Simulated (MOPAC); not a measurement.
**C4H8Br2 (1,4-dibromobutane): RM1**

What is the vertical ionisation energy of C4H8Br2 (1,4-dibromobutane) at RM1? 

The results are computed with MOPAC 23.2.5.

7 further runs of the same task are left out: 7 set aside as unsound or not needed.

### Step 1. The molecule

C4H8Br2: 14 atoms, total charge 0, spin state singlet. SMILES: `BrCCCCBr`. Geometry: optimised at RM1. This is one conformer, not always the lowest.

Bond lengths: Br1–C2 2.024 Å, C2–C3 1.504 Å, C3–C4 1.526 Å, C4–C5 1.504 Å, C5–Br6 2.024 Å, C2–H7 1.098 Å, C2–H8 1.099 Å, C3–H9 1.114 Å, C3–H10 1.111 Å, C4–H11 1.111 Å, C4–H12 1.114 Å, C5–H13 1.098 Å, C5–H14 1.099 Å. Some angles: Br1–C2–C3 109.1°, C2–C3–C4 111.5°, C3–C4–C5 111.5°, C4–C5–Br6 109.1°, Br1–C2–H7 104.4°, Br1–C2–H8 104.0°, C3–C2–H7 115.0°, C3–C2–H8 114.1°, C2–C3–H9 109.0°, C2–C3–H10 110.5°.

### Step 2. Vibrational wavenumbers at RM1

Contents of c4h8br2.mop:

```
SINGLET THERMO(200,600,200) FORCE RM1 AUX(PRECISION=9) THREADS=1
1,4-dibromobutane

Br    -2.354283 +1     0.262102 +1     1.879350 +1
C     -0.368338 +1     0.638329 +1     1.768438 +1
C      0.042836 +1     0.688061 +1     0.322166 +1
C     -0.047407 +1    -0.687551 +1    -0.332544 +1
C      0.363461 +1    -0.637398 +1    -1.778914 +1
Br     2.348310 +1    -0.255683 +1    -1.890388 +1
H      0.094355 +1    -0.166405 +1     2.355366 +1
H     -0.248696 +1     1.591702 +1     2.301276 +1
H      1.083619 +1     1.080559 +1     0.253654 +1
H     -0.573013 +1     1.428736 +1    -0.232145 +1
H      0.568585 +1    -1.428481 +1     0.221346 +1
H     -1.088163 +1    -1.080066 +1    -0.263942 +1
H     -0.101501 +1     0.165640 +1    -2.366308 +1
H      0.246170 +1    -1.591299 +1    -2.311220 +1
```

Run with:

```
$ mopac c4h8br2.mop
```

c4h8br2.out, shortened:

```text
MOPAC v23.2.5
RM1 CALCULATION RESULTS
[...]
           Empirical Formula: C4 H8 Br2  =    14 atoms
      MOLECULAR POINT GROUP   :   Ci
[...]
 DIPOLE           X         Y         Z       TOTAL
 POINT-CHG.     0.001    -0.000    -0.006     0.006
 HYBRID        -0.000     0.000     0.000     0.001
 SUM            0.001     0.000    -0.006     0.006
          GRADIENT NORM =   0.08010
[...]
          ZERO POINT ENERGY      68.969 KCAL/MOL
[...]
 FREQUENCY            28.54         C  3 -- C  4         +16.9% (999.0%)      0.0%
[...]
 FREQUENCY            67.57         C  4 -- C  5         +11.7% (754.6%)      0.0%
[...]
 FREQUENCY          3025.37         C  5 -- H 14         +25.6% ( 52.0%)     97.5%
[...]
 FREQUENCY          3025.84         C  2 -- H  8         +25.4% ( 51.8%)     97.5%
[...]
 FREQUENCY          3043.02         C  5 -- H 13         +26.5% ( 51.1%)     96.8%
[...]
 FREQUENCY          3043.20         C  2 -- H  7         +26.3% ( 50.9%)     96.7%
[...]
   TEMP. (K)   PARTITION FUNCTION   H.O.F.    ENTHALPY  HEAT CAPACITY ENTROPY
                                   KCAL/MOL   CAL/MOLE    CAL/K/MOL  CAL/K/MOL
 298.00  VIB.     0.3221D+03                  3051.7379    19.6312    21.7166
         ROT.     0.1032D+07                   888.2803     2.9808    30.4979
         INT.     0.3325D+09                  3940.0182    22.6120    52.2145
         TRA.     0.3067D+28                  1480.4672     4.9680    42.0102
         TOT.                      -22.813    5420.4854    27.5800    94.2247
 200.00  VIB.     0.5664D+02                  1466.6230    12.9563    15.3549
         ROT.     0.5675D+06                   596.1613     2.9808    29.3092
[...]
           FORCE CONSTANT IN CARTESIAN COORDINATES (Millidynes/A)
    ATOM   CHEMICAL       X               Y               Z
   NUMBER   SYMBOL  FORCE CONSTANT  FORCE CONSTANT  FORCE CONSTANT
      1      Br        3.270910        0.298433        0.212007
      2       C        4.605981        8.062580        7.848401
      3       C        7.756037        8.238749        7.879064
      4       C        7.756037        8.238749        7.879064
      5       C        4.605981        8.062580        7.848401
      6      Br        3.270910        0.298433        0.212007
      7       H        0.890551        1.987014        3.532269
      8       H        0.893764        1.882197        3.618765
      9       H        4.675150        0.715260        0.794780
     10       H        1.277553        1.844501        3.195257
[...]
 * JOB ENDED NORMALLY *
[...]
```

It took 0.28 s on 1 thread of Arm Neoverse N1, shared host.

### Step 3. The doublet cation: the energy at RM1

Contents of run.mop:

```
RM1 CHARGE=1 1SCF UHF DOUBLET DISP THREADS=1 AUX(PRECISION=6)
C4H8Br2

Br -2.354283 1 0.262102 1 1.879350 1
C -0.368338 1 0.638329 1 1.768438 1
C 0.042836 1 0.688061 1 0.322166 1
C -0.047407 1 -0.687551 1 -0.332544 1
C 0.363461 1 -0.637398 1 -1.778914 1
Br 2.348310 1 -0.255683 1 -1.890388 1
H 0.094355 1 -0.166405 1 2.355366 1
H -0.248696 1 1.591702 1 2.301276 1
H 1.083619 1 1.080559 1 0.253654 1
H -0.573013 1 1.428736 1 -0.232145 1
H 0.568585 1 -1.428481 1 0.221346 1
H -1.088163 1 -1.080066 1 -0.263942 1
H -0.101501 1 0.165640 1 -2.366308 1
H 0.246170 1 -1.591299 1 -2.311220 1
```

Run with:

```
$ mopac run.mop
```

run.out, shortened:

```text
MOPAC v23.2.5
RM1 CALCULATION RESULTS
[...]
           Empirical Formula: C4 H8 Br2  =    14 atoms
      MOLECULAR POINT GROUP   :   Ci
[...]
     SCF FIELD WAS ACHIEVED
[...]
                              SUM =        209.83686 KCAL/MOL = FINAL HEAT OF FORMATION
          TOTAL ENERGY            =      -1322.32419 EV
          ELECTRONIC ENERGY       =      -4490.38170 EV
          CORE-CORE REPULSION     =       3168.05751 EV
          COSMO AREA              =        162.36 SQUARE ANGSTROMS
          COSMO VOLUME            =        159.83 CUBIC ANGSTROMS
          IONIZATION POTENTIAL    =         13.425523 EV
          ALPHA SOMO LUMO (EV)    =        -13.430 -6.771
          BETA  SOMO LUMO (EV)    =        -13.426 -9.659
          NO. OF ALPHA ELECTRONS  =         19
          NO. OF BETA  ELECTRONS  =         18
          MOLECULAR WEIGHT        =        215.9152         POINT GROUP:  Ci
[...]
              NET ATOMIC CHARGES AND DIPOLE CONTRIBUTIONS
  ATOM NO.   TYPE          CHARGE      No. of ELECS.   s-Pop       p-Pop
    1         Br          -0.130160        7.1302     1.99899     5.13117
    2          C          -0.078505        4.0785     1.19594     2.88256
    3          C          -0.125991        4.1260     1.17070     2.95529
    4          C          -0.192222        4.1922     1.17977     3.01245
    5          C          -0.045621        4.0456     1.23617     2.80946
    6         Br           0.540446        6.4596     1.99945     4.46010
    7          H           0.112074        0.8879     0.88793
    8          H           0.126050        0.8740     0.87395
    9          H           0.063971        0.9360     0.93603
   10          H           0.108395        0.8916     0.89160
   11          H           0.123168        0.8768     0.87683
   12          H           0.176347        0.8237     0.82365
[...]
 DIPOLE           X         Y         Z       TOTAL
 POINT-CHG.     7.120    -1.635    -7.313    10.337
 HYBRID         0.211    -0.063    -0.278     0.355
 SUM            7.331    -1.697    -7.591    10.689
[...]
                    (S**2)  =    0.772046
[...]
 * JOB ENDED NORMALLY *
[...]
```

Wall time 0.2 s (1 thread of Arm Neoverse N1, shared host).

### Step 4. What came out

At RM1:

| quantity | value |
| --- | --- |
| run 2, RM1: heat of formation | -22.8 kcal/mol |
| run 2, RM1: lowest harmonic wavenumber | 29 cm⁻¹ |
| run 2, RM1: highest harmonic wavenumber | 3043 cm⁻¹ |
| run 2, RM1: zero-point energy | 288.6 kJ/mol |
| doublet cation: total energy | -48.59452 Eh |
| doublet cation: HOMO energy (over α and β) | -13.43 eV |
| doublet cation: LUMO energy (over α and β) | -9.66 eV |
| doublet cation: heat of formation | 209.8 kcal/mol |
| doublet cation: ⟨S²⟩ | 0.772 |
| vertical ionisation energy (to the doublet cation) | 10.089 eV |

The vertical ionisation energy comes to 10.09 eV (233 kcal/mol). All 36 modes (run 2, RM1) are real, though the softest (29 cm⁻¹) is within numerical noise.
